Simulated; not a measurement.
# TiZn: a trial structure relaxed

Aim: relax TiZn from this start, CuPt (L1_1) type (R-3m, No. 166), and see where it ends.

Method: DFT PBE, scalar-relativistic, plane waves, PAW.

### 1 Starting point

Symmetry: R-3m, No. 166, trigonal system. The conventional cell has a = 2.793 Å, b = 2.793 Å, c = 13.344 Å, α = 90.00°, β = 90.00°, γ = 120.00°. Ti (site symmetry -3m) has 6 Zn at 2.75 Å and 6 Ti at 2.79 Å as nearest neighbours. Zn (site symmetry -3m) has 6 Ti at 2.75 Å and 6 Zn at 2.79 Å as nearest neighbours.

As a file:

```cif
data_structure
_symmetry_space_group_name_H-M 'P 1'
_symmetry_Int_Tables_number 1
_cell_length_a 4.7314
_cell_length_b 4.7314
_cell_length_c 4.7314
_cell_angle_alpha 34.334
_cell_angle_beta 34.334
_cell_angle_gamma 34.334
_cell_volume 30.05
loop_
_atom_site_label
_atom_site_type_symbol
_atom_site_fract_x
_atom_site_fract_y
_atom_site_fract_z
_atom_site_occupancy
Ti1 Ti 0.00000 0.00000 0.00000 1
Zn1 Zn 0.50000 0.50000 0.50000 1
```

### 2 Probe: one point at the start

Contents of input.yaml:

```yaml
crystal:
  lattice:
    - [1.3964931206, 0.8062656791, 4.4480891991]
    - [-1.3964931206, 0.8062656791, 4.4480891991]
    - [0.0, -1.6125313582, 4.4480891991]
  atoms:
    - { symbol: Ti, position: [0.0, 0.0, 0.0] }
    - { symbol: Zn, position: [0.5, 0.5, 0.5] }
basis:
  ecutwfc: 420
kpoints:
  mp_grid: { grid: [6, 6, 6] }
hamiltonian:
  xc: pbe
scf:
  occupations: { method: gaussian, width: 0.1 }
  lower_state_search: "off"
output:
  forces: true
  stress: true
  eigenvalues: true
```

The run is started by

```sh
$ dft run input.yaml --threads 1 --pin off --max-ram 2560MiB --backend cpu --events-out ev --progress --plain --runs-dir out
```

Log, shortened:

```text
Warning: RAYON_NUM_THREADS=1 ignored (pool sized by the plan → 1); use --threads N
[...]
Pseudopotentials: kind: paw
Pseudopotential: Ti, paw, valence charge 12, recommended cutoff 420 eV (normal), Ti.paw
Pseudopotential: Zn, paw, valence charge 12, recommended cutoff 420 eV (normal), Zn.paw
Functional definition: PBE
[...]
Crystal: 2 atoms, lattice volume = 30.050 Å³
Basis set: ecut = 420 eV, 579 PW (Γ), FFT grids on a1−a3, a2−a3, a3, exchange–correlation on 40×40×64 points (8 copies of the dense FFT grid, shifted against one another)
Bands: 16, of which v1, the nominal top of the filled ones, is band 12 counted from 1 (11 counted from 0)
Symmetry: 12 space group operations
Space group: R-3m (ITA 166), of the structure as read, at distance tolerance 3.1e-5 Å
k-points: 32 of 216
[...]
SCF iter   1: F=—  HF=-5818.701087 eV  |F-HF|=—  |Δ(HF+E_count)|=         —  Δρ=5.98e-3  dr2=6.87e-3  ethr=1.77e-3  ⟨swp⟩=4.9  Hψ=2400  notcnv=0
[...]
SCF iter   6: F=-5818.698490 eV  HF=-5818.698490 eV  |F-HF|=2.81e-8  |Δ(HF+E_count)|=   8.89e-8  Δρ=9.41e-6  dr2=3.22e-8  ethr=4.17e-10  ⟨swp⟩=5.8  Hψ=2404  notcnv=0
[...]
SCF converged after 6 iterations
Free energy (F): -5818.698490 eV
[...]
E sigma→0 (E₀):  -5818.692188 eV
Entropy (-TS):   -0.012603 eV (-6.301 meV/atom)
Fermi energy:    13.227504 eV
[...]
--- Forces (eV/Å), atoms counted from 1 ---
  atom   1  Ti    -0.00000000     0.00000000    -0.00000000
  atom   2  Zn     0.00000000     0.00000000    -0.00000000
[...]
--- Stress (GPa, compression-positive) ---
        7.271238      -0.000000       0.000000
       -0.000000       7.271238      -0.000000
        0.000000      -0.000000      12.146147
  P = ⅓ Tr σ = 8.8962 GPa (88.962 kbar)
--- Band table (eV; the first three rows and the last of 32) ---
  k-point 0: bands = ["-43.3258", "-19.7549", "-19.1161", "-19.1161", "4.3907", "5.8255", "6.0707", "6.0707", "6.4107", "6.4107", "11.3365", "12.4331", "14.5321", "14.5321", "16.1190", "16.1190"]
[...]
```

Wall time 1.1 s (1 thread of Arm Neoverse V2, shared host); peak memory 0.29 GiB.

The probe gives pressure 8.9 GPa, largest force 0.00 eV/Å, gap on this mesh none (metal). Stress or forces are large, so a loose relaxation on a coarse mesh comes first.

### 3 A loose first relaxation

input.yaml: that of step 2 with these lines changed.

```diff
@@ -21 +21,6 @@
   eigenvalues: true
+relax:
+  adjacent_minimum: "off"
+  f_tol: 0.04
+  max_steps: 70
+  cell: { stress_tol: 0.4 }
```

The run is started by

```sh
$ dft run input.yaml --threads 1 --pin off --max-ram 2560MiB --backend cpu --events-out ev --progress --plain --runs-dir out
```

Log:

```text
Warning: RAYON_NUM_THREADS=1 ignored (pool sized by the plan → 1); use --threads N
basis.fft_grid_basis auto: the FFT boxes are laid along the combinations [[1, 0, -1], [0, 1, -1], [0, 0, 1]] of the cell's own vectors, 2.793, 2.793 and 4.731 Å long. The dense box has 20×20×32 points. Along the cell's own vectors, as sized, it would have 32×32×32, 2.56 times as many. Of the 12 symmetry operations that the crystal satisfies within crystal.symmetry.tolerance (time reversal apart; of a slab, those that keep its plane) the dense box along the cell's own vectors carries 12, and the one as laid loses 8 of those. basis.fft_grid_basis: typed keeps the cell's own vectors: state it where this run's energies or levels are differenced outside the engine with another run's, or held beside a run that keeps those vectors.
Engine: dft, aarch64-unknown-linux-gnu
Pseudopotentials: kind: paw
Pseudopotential: Ti, paw, valence charge 12, recommended cutoff 420 eV (normal), Ti.paw
Pseudopotential: Zn, paw, valence charge 12, recommended cutoff 420 eV (normal), Zn.paw
Functional definition: PBE
  parameter kappa = 0.804
  parameter beta = 0.06672455060314922
  exchange = pbe_x(kappa = kappa, mu = beta*pi^2/3)
  correlation = pbe_c(beta = beta)
Crystal: 2 atoms, lattice volume = 30.050 Å³
Basis set: ecut = 420 eV, 579 PW (Γ), FFT grids on a1−a3, a2−a3, a3, exchange–correlation on 40×40×64 points (8 copies of the dense FFT grid, shifted against one another)
Bands: 16, of which v1, the nominal top of the filled ones, is band 12 counted from 1 (11 counted from 0)
Symmetry: 12 space group operations
Space group: R-3m (ITA 166), of the structure as read, at distance tolerance 3.1e-5 Å
k-points: 32 of 216
Non-local potential: Ti, projectors of the file, l = 0: 3, l = 1: 2, l = 2: 3, l = 3: 1
Non-local potential: Zn, projectors of the file, l = 0: 2, l = 1: 2, l = 2: 3, l = 3: 1
PAW form: soft (Blöchl's): semilocal exchange-correlation on the pseudo side does not see the compensation charge
PAW one-centre angular grid: Ti, 590 points (default); XC on 64 Gauss nodes
PAW one-centre angular grid: Zn, 590 points (default); XC on 64 Gauss nodes
Initial density: superposition of atomic densities (neutral atoms: chi_scale 0, normalization atom), corrected by the library's trained network
Initial wavefunctions: pseudopotential atomic-orbital guess
Functional: x = pbe(κ = 0.804, μ = 0.2195149727645171), c = pbe(β = 0.06672455060314922)
SCF iter   1: F=—  HF=-5818.701087 eV  |F-HF|=—  |Δ(HF+E_count)|=         —  Δρ=5.98e-3  dr2=6.87e-3  ethr=1.77e-3  ⟨swp⟩=4.9  Hψ=2400  notcnv=0
preconditioner: auto → none  [metal: Δε(μ)=0.083 eV  Ē_g=7.554 eV  σ=0.100 eV  W_gap=0.44  n_scr=2 (ndim 8)  ℏωp=27.1 eV  f_vac=0.000  D(μ)=2.27/eV (n_scr^D=28)  sad-step TF]
SCF iter   2: F=—  HF=-5818.698699 eV  |F-HF|=—  |Δ(HF+E_count)|=   2.39e-3  Δρ=2.04e-3  dr2=1.15e-3  ethr=2.86e-5  ⟨swp⟩=1.5  Hψ=852  notcnv=0
SCF iter   3: F=—  HF=-5818.698580 eV  |F-HF|=—  |Δ(HF+E_count)|=   1.19e-4  Δρ=1.08e-3  dr2=2.94e-4  ethr=4.81e-6  ⟨swp⟩=2.0  Hψ=765  notcnv=0
SCF iter   4: F=—  HF=-5818.698504 eV  |F-HF|=—  |Δ(HF+E_count)|=   7.60e-5  Δρ=3.29e-4  dr2=2.02e-5  ethr=1.23e-6  ⟨swp⟩=2.0  Hψ=718  notcnv=0
SCF iter   5: F=—  HF=-5818.698490 eV  |F-HF|=—  |Δ(HF+E_count)|=   1.44e-5  Δρ=7.61e-5  dr2=8.43e-7  ethr=8.41e-8  ⟨swp⟩=2.4  Hψ=759  notcnv=0
SCF iter   6: F=-5818.698490 eV  HF=-5818.698490 eV  |F-HF|=2.81e-8  |Δ(HF+E_count)|=   8.89e-8  Δρ=9.41e-6  dr2=3.22e-8  ethr=4.17e-10  ⟨swp⟩=5.8  Hψ=2404  notcnv=0
SCF 1 converged in 6 iterations: F = -5818.698490 eV  dr2 = 3.22e-8
relax step   1: F+E_penalty+E_count = -5818.69848982 eV  Δ(F+E_penalty+E_count) = +0.000e0 eV  max|allowed force component| = 1.641e-29 eV/Å  Δτ_max = 0.0000 Å  P = +8.896 GPa  Ω = 30.050 Å³  (6 SCF iters, dr2 threshold 1.00e-7 eV, accepted)
Crystal: 2 atoms, lattice volume = 32.767 Å³
Basis set: ecut = 420 eV, 663 PW (Γ), FFT grids on a1−a3, a2−a3, a3, exchange–correlation on 40×40×64 points (8 copies of the dense FFT grid, shifted against one another)
Initial density: handed on by an earlier stage of this run
Initial wavefunctions: those handed on with the density
iter 1 solved again at ethr=6.72e-4 eV; its pass at ethr=3.10e-3 eV (dr2=1.61e-1 eV) is discarded
SCF iter   1: F=—  HF=-5818.797191 eV  |F-HF|=—  |Δ(HF+E_count)|=         —  Δρ=1.59e-2  dr2=1.64e-1  ethr=6.72e-4  ⟨swp⟩=1.0  Hψ=3132  notcnv=0
preconditioner: auto → none  [metal: Δε(μ)=0.024 eV  Ē_g=7.549 eV  σ=0.100 eV  W_gap=0.13  n_scr=8 (ndim 8)  ℏωp=25.9 eV  f_vac=0.000  D(μ)=2.56/eV (n_scr^D=28)]
SCF iter   2: F=—  HF=-5818.771470 eV  |F-HF|=—  |Δ(HF+E_count)|=   2.57e-2  Δρ=6.55e-3  dr2=2.22e-2  ethr=6.72e-4  ⟨swp⟩=2.1  Hψ=885  notcnv=0
SCF iter   3: F=—  HF=-5818.764416 eV  |F-HF|=—  |Δ(HF+E_count)|=   7.05e-3  Δρ=1.63e-3  dr2=6.95e-4  ethr=9.23e-5  ⟨swp⟩=2.0  Hψ=916  notcnv=0
SCF iter   4: F=—  HF=-5818.764143 eV  |F-HF|=—  |Δ(HF+E_count)|=   2.73e-4  Δρ=5.25e-4  dr2=5.93e-5  ethr=2.90e-6  ⟨swp⟩=2.1  Hψ=763  notcnv=0
SCF iter   5: F=—  HF=-5818.764115 eV  |F-HF|=—  |Δ(HF+E_count)|=   2.79e-5  Δρ=9.98e-5  dr2=2.68e-6  ethr=2.47e-7  ⟨swp⟩=2.0  Hψ=737  notcnv=0
SCF iter   6: F=—  HF=-5818.764117 eV  |F-HF|=—  |Δ(HF+E_count)|=   1.86e-6  Δρ=4.36e-5  dr2=2.81e-7  ethr=8.33e-10  ⟨swp⟩=6.9  Hψ=2674  notcnv=0
SCF iter   7: F=-5818.764117 eV  HF=-5818.764117 eV  |F-HF|=4.64e-8  |Δ(HF+E_count)|=   4.01e-7  Δρ=1.52e-5  dr2=7.21e-8  ethr=8.33e-10  ⟨swp⟩=6.0  Hψ=2482  notcnv=0
SCF 2 converged in 7 iterations: F = -5818.764117 eV  dr2 = 7.21e-8
relax step   2: F+E_penalty+E_count = -5818.76411713 eV  Δ(F+E_penalty+E_count) = -6.563e-2 eV  max|allowed force component| = 8.940e-30 eV/Å  Δτ_max = 0.0000 Å  P = -1.099 GPa  Ω = 32.767 Å³  energy of the carried Pulay correction = -1.078e-3 eV  (7 SCF iters, dr2 threshold 2.00e-7 eV, accepted)
Crystal: 2 atoms, lattice volume = 32.440 Å³
iter 1 solved again at ethr=9.55e-6 eV; its pass at ethr=3.10e-3 eV (dr2=2.29e-3 eV) is discarded
SCF iter   1: F=—  HF=-5818.766301 eV  |F-HF|=—  |Δ(HF+E_count)|=         —  Δρ=1.69e-3  dr2=2.18e-3  ethr=9.55e-6  ⟨swp⟩=2.4  Hψ=2913  notcnv=0
preconditioner: auto → none  [metal: Δε(μ)=0.039 eV  Ē_g=7.183 eV  σ=0.100 eV  W_gap=0.22  n_scr=8 (ndim 8)  ℏωp=26.1 eV  f_vac=0.000  D(μ)=2.86/eV (n_scr^D=28)]
SCF iter   2: F=—  HF=-5818.765949 eV  |F-HF|=—  |Δ(HF+E_count)|=   3.52e-4  Δρ=6.10e-4  dr2=1.24e-4  ethr=9.09e-6  ⟨swp⟩=2.0  Hψ=754  notcnv=0
SCF iter   3: F=—  HF=-5818.765895 eV  |F-HF|=—  |Δ(HF+E_count)|=   5.47e-5  Δρ=1.78e-4  dr2=1.12e-5  ethr=5.18e-7  ⟨swp⟩=2.0  Hψ=762  notcnv=0
SCF iter   4: F=—  HF=-5818.765893 eV  |F-HF|=—  |Δ(HF+E_count)|=   1.84e-6  Δρ=3.17e-5  dr2=2.06e-7  ethr=4.66e-8  ⟨swp⟩=2.2  Hψ=781  notcnv=0
iter 5 did not close the SCF: its close was put off for the readings that it lacked (scf_convergence_deferred on its scf_iter line)
SCF iter   5: F=-5818.765893 eV  HF=-5818.765893 eV  |F-HF|=1.07e-8  |Δ(HF+E_count)|=   3.99e-8  Δρ=1.52e-5  dr2=4.60e-8  ethr=8.58e-10  ⟨swp⟩=2.0  Hψ=798  notcnv=0
SCF iter   6: F=-5818.765893 eV  HF=-5818.765893 eV  |F-HF|=2.26e-9  |Δ(HF+E_count)|=   1.85e-8  Δρ=5.10e-6  dr2=4.19e-9  ethr=1.92e-10  ⟨swp⟩=2.9  Hψ=1963  notcnv=0
SCF 3 converged in 6 iterations: F = -5818.765893 eV  dr2 = 4.19e-9
relax step   3: F+E_penalty+E_count = -5818.76589284 eV  Δ(F+E_penalty+E_count) = -1.776e-3 eV  max|allowed force component| = 1.683e-28 eV/Å  Δτ_max = 0.0000 Å  P = -0.208 GPa  Ω = 32.440 Å³  energy of the carried Pulay correction = -9.470e-4 eV  (6 SCF iters, dr2 threshold 2.00e-7 eV, accepted)
Crystal: 2 atoms, lattice volume = 32.318 Å³
iter 1 solved again at ethr=2.21e-6 eV; its pass at ethr=3.10e-3 eV (dr2=5.31e-4 eV) is discarded
SCF iter   1: F=—  HF=-5818.766422 eV  |F-HF|=—  |Δ(HF+E_count)|=         —  Δρ=8.21e-4  dr2=5.30e-4  ethr=2.21e-6  ⟨swp⟩=2.1  Hψ=2950  notcnv=0
preconditioner: auto → none  [metal: Δε(μ)=0.021 eV  Ē_g=7.231 eV  σ=0.100 eV  W_gap=0.12  n_scr=2 (ndim 8)  ℏωp=26.1 eV  f_vac=0.000  D(μ)=2.97/eV (n_scr^D=36)]
SCF iter   2: F=—  HF=-5818.766344 eV  |F-HF|=—  |Δ(HF+E_count)|=   7.78e-5  Δρ=3.38e-4  dr2=2.45e-5  ethr=2.21e-6  ⟨swp⟩=2.2  Hψ=683  notcnv=0
SCF iter   3: F=—  HF=-5818.766331 eV  |F-HF|=—  |Δ(HF+E_count)|=   1.32e-5  Δρ=1.28e-4  dr2=6.15e-6  ethr=1.02e-7  ⟨swp⟩=2.0  Hψ=781  notcnv=0
SCF iter   4: F=—  HF=-5818.766330 eV  |F-HF|=—  |Δ(HF+E_count)|=   3.74e-7  Δρ=5.19e-5  dr2=1.31e-6  ethr=2.56e-8  ⟨swp⟩=2.7  Hψ=736  notcnv=0
iter 5 did not close the SCF: its close was put off for the readings that it lacked (scf_convergence_deferred on its scf_iter line)
SCF iter   5: F=-5818.766330 eV  HF=-5818.766330 eV  |F-HF|=2.26e-8  |Δ(HF+E_count)|=   5.02e-8  Δρ=1.83e-5  dr2=7.37e-8  ethr=5.47e-9  ⟨swp⟩=2.2  Hψ=656  notcnv=0
SCF iter   6: F=-5818.766330 eV  HF=-5818.766330 eV  |F-HF|=5.09e-11  |Δ(HF+E_count)|=   1.53e-8  Δρ=2.95e-6  dr2=1.47e-9  ethr=3.07e-10  ⟨swp⟩=3.0  Hψ=2006  notcnv=0
SCF 4 converged in 6 iterations: F = -5818.766330 eV  dr2 = 1.47e-9
relax step   4: F+E_penalty+E_count = -5818.76633028 eV  Δ(F+E_penalty+E_count) = -4.374e-4 eV  max|allowed force component| = 2.104e-30 eV/Å  Δτ_max = 0.0000 Å  P = +0.070 GPa  Ω = 32.318 Å³  energy of the carried Pulay correction = -8.932e-4 eV  (6 SCF iters, dr2 threshold 2.00e-7 eV, accepted)
Basis set: ecut = 420 eV, 663 PW (Γ), FFT grids on a1−a3, a2−a3, a3, exchange–correlation on 40×40×72 points (8 copies of the dense FFT grid, shifted against one another)
Initial wavefunctions: pseudopotential atomic-orbital guess (no wavefunctions were taken with the density)
iter 1 solved again at ethr=1.26e-7 eV; its pass at ethr=3.10e-3 eV (dr2=3.02e-5 eV) is discarded
SCF iter   1: F=—  HF=-5818.766748 eV  |F-HF|=—  |Δ(HF+E_count)|=         —  Δρ=7.83e-4  dr2=4.79e-6  ethr=1.26e-7  ⟨swp⟩=2.8  Hψ=3520  notcnv=0
preconditioner: auto → none  [metal: Δε(μ)=0.019 eV  Ē_g=7.249 eV  σ=0.100 eV  W_gap=0.10  n_scr=2 (ndim 8)  ℏωp=26.1 eV  f_vac=0.000  D(μ)=2.95/eV (n_scr^D=30)]
SCF iter   2: F=—  HF=-5818.767166 eV  |F-HF|=—  |Δ(HF+E_count)|=   4.18e-4  Δρ=4.01e-4  dr2=2.42e-6  ethr=2.00e-8  ⟨swp⟩=2.0  Hψ=687  notcnv=0
SCF iter   3: F=—  HF=-5818.767300 eV  |F-HF|=—  |Δ(HF+E_count)|=   1.34e-4  Δρ=9.41e-5  dr2=7.26e-7  ethr=1.01e-8  ⟨swp⟩=2.0  Hψ=725  notcnv=0
SCF iter   4: F=—  HF=-5818.767304 eV  |F-HF|=—  |Δ(HF+E_count)|=   4.60e-6  Δρ=1.43e-5  dr2=4.70e-9  ethr=3.02e-9  ⟨swp⟩=2.0  Hψ=715  notcnv=0
iter 5 did not close the SCF: its close was put off for the readings that it lacked (scf_convergence_deferred on its scf_iter line)
SCF iter   5: F=-5818.767304 eV  HF=-5818.767304 eV  |F-HF|=1.32e-8  |Δ(HF+E_count)|=   1.63e-7  Δρ=4.11e-6  dr2=7.71e-10  ethr=1.96e-11  ⟨swp⟩=2.0  Hψ=633  notcnv=0
SCF iter   6: F=-5818.767304 eV  HF=-5818.767304 eV  |F-HF|=3.55e-11  |Δ(HF+E_count)|=   1.34e-8  Δρ=3.83e-7  dr2=3.72e-11  ethr=3.21e-12  ⟨swp⟩=2.7  Hψ=1698  notcnv=0
SCF 5 converged in 6 iterations: F = -5818.767304 eV  dr2 = 3.72e-11
relax step   5: F+E_penalty+E_count = -5818.76730449 eV  Δ(F+E_penalty+E_count) = -9.742e-4 eV  max|allowed force component| = 6.521e-29 eV/Å  Δτ_max = 0.0000 Å  P = +0.086 GPa  Ω = 32.318 Å³  stress off target by 3.27e-1 GPa  SCF on the basis re-selected at this cell (its energy is not comparable with the rows above)  (6 SCF iters)
basis re-selected at this cell: Δ(F+E_penalty+E_count) = -9.742e-4 eV, ΔP = +0.015 GPa vs the last step (what re-selecting the basis moved, of the pressure what is left beyond the Pulay correction that the steps carried, after the strain that the cell walked since its last selection, with what the two solves' SCF thresholds leave and, on support functions, any second-order correction that the steps lacked; it is no measure of the basis error at this ecutwfc). The dense FFT grid was sized anew with the basis: this SCF ran on 20×20×36 points, the steps before it on 20×20×32, so part of this shift can come from that change (see relax.cell in the input reference). This SCF's stress stands 3.27e-1 GPa from its target on what of the cell is left free (relax.cell.stress_tol is 4.00e-1 GPa) and its largest allowed force component is 6.52e-29 eV/Å (relax.f_tol is 4.00e-2 eV/Å): within both
SCF converged after 6 iterations
Free energy (F): -5818.767304 eV
Harris-Foulkes:  -5818.767304 eV  (|F-HF|=3.55e-11)
Internal energy: -5818.752576 eV  (E = F + TS)
E sigma→0 (E₀):  -5818.759940 eV
Entropy (-TS):   -0.014729 eV (-7.364 meV/atom)
Fermi energy:    12.075737 eV
--- Per-component energies (eV) ---
  E_band       = -103.340980
  E_kinetic    = 403.595627
  E_local      = -2339.411912  (includes V_loc(G=0)·N_el)
  E_nonlocal   = 617.365835
  E_hartree    = 975.109671
  E_xc         = -235.582512
  E_vxc        = -175.052942  (∫ρ·V_xc dr)
  E_paw        = -2870.917203  (= ΣΔE_a)
  E_vpaw       = -560.056809  (= ΣTr[D̂ρ^β])
  E_aug_tail   = -0.000239  (compensation charges beyond the density's cutoff)
  E_ewald      = -2368.911843
  E_smearing   = -0.014729  (= −TS)
  E_closure    = -0.000000  (closes the sum)
  Σ components = -5818.767304   (vs F -5818.767304, Δ=0.00e0)
--- Forces (eV/Å), atoms counted from 1 ---
  atom   1  Ti     0.00000000     0.00000000     0.00000000
  atom   2  Zn    -0.00000000     0.00000000     0.00000000
  max |Σ_I F_I| component: 1.39e-28 eV/Å
--- Stress (GPa, compression-positive) ---
       -0.035013       0.000000       0.000000
        0.000000      -0.035013       0.000000
        0.000000      -0.000000       0.327377
  P = ⅓ Tr σ = 0.0858 GPa (0.858 kbar)
--- Band table (eV; the first three rows and the last of 32) ---
  k-point 0: bands = ["-44.5822", "-20.9708", "-20.4253", "-20.4253", "3.6324", "4.8776", "5.0763", "5.0763", "5.4088", "5.4088", "10.1287", "11.0926", "13.3136", "13.3136", "14.8349", "14.8349"]
  k-point 1: bands = ["-44.5552", "-20.9456", "-20.5893", "-20.4624", "4.3417", "5.0106", "5.0430", "5.2058", "5.2660", "5.3899", "10.5365", "11.2512", "12.8173", "13.8770", "14.6305", "15.2195"]
  k-point 2: bands = ["-44.5007", "-20.9086", "-20.8948", "-20.5357", "4.6913", "5.0121", "5.2133", "5.3452", "5.4860", "6.7487", "10.5096", "11.4436", "12.8526", "14.2236", "15.2040", "15.7705"]
  k-point 31: bands = ["-44.5821", "-20.9754", "-20.4254", "-20.4254", "4.2456", "5.0835", "5.0835", "5.4239", "5.4239", "5.4740", "7.1489", "11.6536", "13.2664", "13.2664", "14.7836", "14.7836"]
--- Relaxed structure (4 steps of the walk, 4 accepted, 1 SCFs on fresh bases) ---
  F+E_penalty+E_count = -5818.76730449 eV   max|allowed force component| = 6.521e-29 eV/Å   (the final SCF, on the basis selected at the relaxed cell)
  cell:  # Å, volume = 32.3178 Å³
    - [1.416839062888809, 0.8180124143572305, 4.647399149034175]
    - [-1.416839062888809, 0.8180124143572305, 4.647399149034175]
    - [-9.898015579742604e-34, -1.636024828714461, 4.647399149034175]
  atoms:
    - { symbol: Ti, position: [2.0781939512417307e-33, -3.909480258200826e-33, -9.181313866729076e-34] }
    - { symbol: Zn, position: [0.4999999999999999, 0.4999999999999999, 0.4999999999999999] }
```

Run time: 6.2 s. Hardware: 1 thread of Arm Neoverse V2, shared host; peak memory 0.31 GiB.

Relaxation path:

```
step  E - E(step 1) (eV/cell)  largest force component (eV/Å)  pressure (GPa)  volume (Å³)
   1                   0.0000                          0.0000            8.90        30.05
   2                  -0.0656                          0.0000           -1.10        32.77
   3                  -0.0674                          0.0000           -0.21        32.44
   4                  -0.0678                          0.0000            0.07        32.32
   5                  -0.0688                          0.0000            0.09        32.32
```

Step 1 is the start. Step 5 repeats the geometry before it on a plane-wave basis chosen anew for that cell, so its energy need not be comparable with the rows above.

Lengths and angles in the start's conventional setting:

|  | before | after | change |
| --- | --- | --- | --- |
| a (Å) | 2.793 | 2.834 | +1.5 % |
| b (Å) | 2.793 | 2.834 | +1.5 % |
| c (Å) | 13.344 | 13.942 | +4.5 % |
| volume (Å³/atom) | 15.02 | 16.16 | +7.5 % |
| shortest distance (Å) | 2.747 | 2.834 | +3.2 % |
| space group (0.01 Å) | R-3m | R-3m | same |

Forces and stress were held to the start's 12 operations: a distortion of lower symmetry was not tested.

(Continued in part 2 of 2.)
